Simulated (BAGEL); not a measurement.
# HF/6-31G(d) (density fitting with cc-pvqz-jkfit, spherical functions) run of GaSiH4OF (SMILES [F][GaH][O][SiH3])

What is the energy change on altering one bond length of GaSiH4OF at HF/6-31G* (density fitting with cc-pvqz-jkfit, spherical functions)? 

Program for the calculation: BAGEL 1.2.2.

4 further runs of the same task are left out: 3 that didn't finish, 1 set aside as unsound or not needed.

### 1 The structure to begin with

GaSiH4OF has 8 atoms, charge 0, and is taken as a singlet. As SMILES, `[F][GaH][O][SiH3]`. Geometry: relaxed at PBE0-D4/def2-TZVP. This is one conformer, not always the lowest.

Bond lengths: F1–Ga2 1.751 Å, Ga2–O3 1.763 Å, O3–Si4 1.639 Å, Ga2–H5 1.537 Å, Si4–H6 1.485 Å, Si4–H7 1.487 Å, Si4–H8 1.487 Å. Angles: F1–Ga2–O3 113.0°, Ga2–O3–Si4 138.2°, F1–Ga2–H5 121.9°, O3–Ga2–H5 125.1°, O3–Si4–H6 108.0°, O3–Si4–H7 111.0°, O3–Si4–H8 111.0°, H6–Si4–H7 109.1°, H6–Si4–H8 109.1°, H7–Si4–H8 108.7°.

### 2 A single-point energy at HF/6-31G(d) (density fitting with cc-pvqz-jkfit, spherical functions)

Contents of job.json:

```json
{ "bagel": [

{
  "title": "molecule",
  "basis": "6-31gs.json",
  "df_basis": "cc-pvqz-jkfit",
  "angstrom": true,
  "geometry": [
    { "atom": "F", "xyz": [    0.857100,    1.472000,    1.846200 ] },
    { "atom": "Ga", "xyz": [    1.323900,    1.220200,    0.177500 ] },
    { "atom": "O", "xyz": [    0.322200,    0.024800,   -0.644000 ] },
    { "atom": "Si", "xyz": [   -0.952800,   -0.945800,   -0.299100 ] },
    { "atom": "H", "xyz": [    2.493100,    1.984200,   -0.463100 ] },
    { "atom": "H", "xyz": [   -1.287500,   -1.717200,   -1.523200 ] },
    { "atom": "H", "xyz": [   -0.618600,   -1.894300,    0.796900 ] },
    { "atom": "H", "xyz": [   -2.137300,   -0.143800,    0.108800 ] }
  ]
},
{
  "title": "hf"
},
{
  "title": "print",
  "file": "orbitals.molden",
  "orbitals": true
}

]}
```

The basis set 6-31G* is read from a file made from the Basis Set Exchange's data (not shown).

The run is started by

```
$ BAGEL_NUM_THREADS=1 BAGEL job.json > job.out
```

The program printed:

```text
* using 1 threads per process

  ===============================================================
  ===============================================================

  *** Geometry ***

  { "atom" : "F", "xyz" : [      1.619684,      2.781677,      3.488812 ] },
  { "atom" : "Ga", "xyz" : [      2.501808,      2.305844,      0.335426 ] },
  { "atom" : "O", "xyz" : [      0.608870,      0.046865,     -1.216984 ] },
  { "atom" : "Si", "xyz" : [     -1.800531,     -1.787303,     -0.565217 ] },
  { "atom" : "H", "xyz" : [      4.711276,      3.749595,     -0.875132 ] },
  { "atom" : "H", "xyz" : [     -2.433022,     -3.245038,     -2.878431 ] },
  { "atom" : "H", "xyz" : [     -1.168985,     -3.579708,      1.505923 ] },
  { "atom" : "H", "xyz" : [     -4.038912,     -0.271743,      0.205602 ] },

  Number of auxiliary basis functions:      782

  Since a DF basis is specified, we compute 2- and 3-index integrals:
    o Being stored without compression. Storage requirement is 0.046 GB

  Number of basis functions:       86
  Number of electrons      :       66

    * METHOD: MOLECULE                             0.54

  *** RHF ***

  === Nuclear Repulsion ===
   350.5436075742

      * DIIS with orbital gradients will be used.

  === RHF iteration (6-31gs.json) ===
      0      -2388.29141339          0.02350531           0.18
      1      -2388.45373013          0.01787865           0.15
      2      -2388.60920558          0.00126082           0.13
      3      -2388.61059152          0.00053330           0.13
      4      -2388.61074816          0.00009778           0.13
      5      -2388.61075703          0.00002046           0.13
      6      -2388.61075747          0.00001110           0.13
      7      -2388.61075755          0.00000317           0.13
      8      -2388.61075757          0.00000123           0.13
      9      -2388.61075757          0.00000041           0.15
     10      -2388.61075757          0.00000019           0.14
     11      -2388.61075757          0.00000007           0.13
     12      -2388.61075757          0.00000003           0.13
     13      -2388.61075757          0.00000001           0.13
     14      -2388.61075757          0.00000001           0.13
    * SCF iteration converged.

    * Permanent dipole moment:
           (   -0.464546,    -0.206500,     0.502818) a.u.

    * METHOD: HF                                   2.34

    * METHOD: PRINT                                0.01

  ===============================================================
```

Run time: 3.3 s. Hardware: 1 thread of Intel Xeon 6975P-C (Granite Rapids), shared host; peak memory 0.2 GiB.

### 3 The distorted shape

Contents of hf.json:

```json
{ "bagel" : [

{
  "title" : "molecule",
  "basis" : "6-31gs.json",
  "df_basis" : "cc-pvqz-jkfit",
  "angstrom" : "true",
  "geometry" : [
    { "atom" : "F", "xyz" : [    1.048378,    1.617611,    1.794457 ] },
    { "atom" : "Ga", "xyz" : [    1.515178,    1.365811,    0.125757 ] },
    { "atom" : "O", "xyz" : [    0.513478,    0.170411,   -0.695743 ] },
    { "atom" : "Si", "xyz" : [   -0.952800,   -0.945800,   -0.299100 ] },
    { "atom" : "H", "xyz" : [    2.684378,    2.129811,   -0.514843 ] },
    { "atom" : "H", "xyz" : [   -1.287500,   -1.717200,   -1.523200 ] },
    { "atom" : "H", "xyz" : [   -0.618600,   -1.894300,    0.796900 ] },
    { "atom" : "H", "xyz" : [   -2.137300,   -0.143800,    0.108800 ] }
  ]
},
{
  "title" : "hf"
},
{
  "title" : "print",
  "file" : "orbitals.molden",
  "orbitals" : "true"
}

]}
```

The basis set 6-31G* is read from a file made from the Basis Set Exchange's data (not shown).

The run is started by

```
$ BAGEL_NUM_THREADS=1 BAGEL hf.json > hf.out
```

The program printed:

```text
* using 1 threads per process

  ===============================================================
  ===============================================================

  *** Geometry ***

  { "atom" : "F", "xyz" : [      1.981147,      3.056842,      3.391032 ] },
  { "atom" : "Ga", "xyz" : [      2.863271,      2.581009,      0.237646 ] },
  { "atom" : "O", "xyz" : [      0.970333,      0.322030,     -1.314764 ] },
  { "atom" : "Si", "xyz" : [     -1.800531,     -1.787303,     -0.565217 ] },
  { "atom" : "H", "xyz" : [      5.072739,      4.024759,     -0.972912 ] },
  { "atom" : "H", "xyz" : [     -2.433022,     -3.245038,     -2.878431 ] },
  { "atom" : "H", "xyz" : [     -1.168985,     -3.579708,      1.505923 ] },
  { "atom" : "H", "xyz" : [     -4.038912,     -0.271743,      0.205602 ] },

  Number of auxiliary basis functions:      782

  Since a DF basis is specified, we compute 2- and 3-index integrals:
    o Being stored without compression. Storage requirement is 0.046 GB

  Number of basis functions:       86
  Number of electrons      :       66

    * METHOD: MOLECULE                             0.53

  *** RHF ***

  === Nuclear Repulsion ===
   338.8977940624

      * DIIS with orbital gradients will be used.

  === RHF iteration (6-31gs.json) ===
      0      -2388.23771106          0.02447932           0.14
      1      -2388.38479385          0.02005398           0.13
      2      -2388.58224834          0.00161739           0.14
      3      -2388.58392621          0.00087343           0.13
      4      -2388.58437995          0.00010513           0.13
      5      -2388.58438972          0.00002857           0.13
      6      -2388.58439024          0.00001303           0.13
      7      -2388.58439040          0.00000339           0.13
      8      -2388.58439042          0.00000136           0.13
      9      -2388.58439042          0.00000046           0.13
     10      -2388.58439042          0.00000024           0.15
     11      -2388.58439042          0.00000008           0.13
     12      -2388.58439042          0.00000003           0.13
     13      -2388.58439042          0.00000001           0.13
     14      -2388.58439042          0.00000001           0.13
    * SCF iteration converged.

    * Permanent dipole moment:
           (   -0.010021,     0.169236,     0.454950) a.u.

    * METHOD: HF                                   2.24

    * METHOD: PRINT                                0.01

  ===============================================================
```

It took 3.3 s on 1 thread of Intel Xeon 6975P-C (Granite Rapids), shared host; peak memory 0.2 GiB.

### 4 Outcome

Level: HF/6-31G* (density fitting with cc-pvqz-jkfit, spherical functions).

| quantity | value |
| --- | --- |
| first shape: total energy | -2388.61076 Eh |
| first shape: dipole moment | 1.82 D |
| first shape: HOMO energy | -12.27 eV |
| first shape: LUMO energy | 1.53 eV |
| first shape: HOMO–LUMO gap | 13.80 eV |
| distorted shape: total energy | -2388.58439 Eh |
| distorted shape: dipole moment | 1.23 D |
| distorted shape: HOMO energy | -12.43 eV |
| distorted shape: LUMO energy | 1.85 eV |
| distorted shape: HOMO–LUMO gap | 14.28 eV |
| energy change with the O3–Si4 bond stretched from 1.639 to 1.885 Å | 0.717 eV |

**Reading.** With the O3–Si4 bond stretched from 1.639 to 1.885 Å the energy rises by 0.72 eV (16.5 kcal/mol). The first shape isn't relaxed at this level, so the change isn't measured from a minimum.
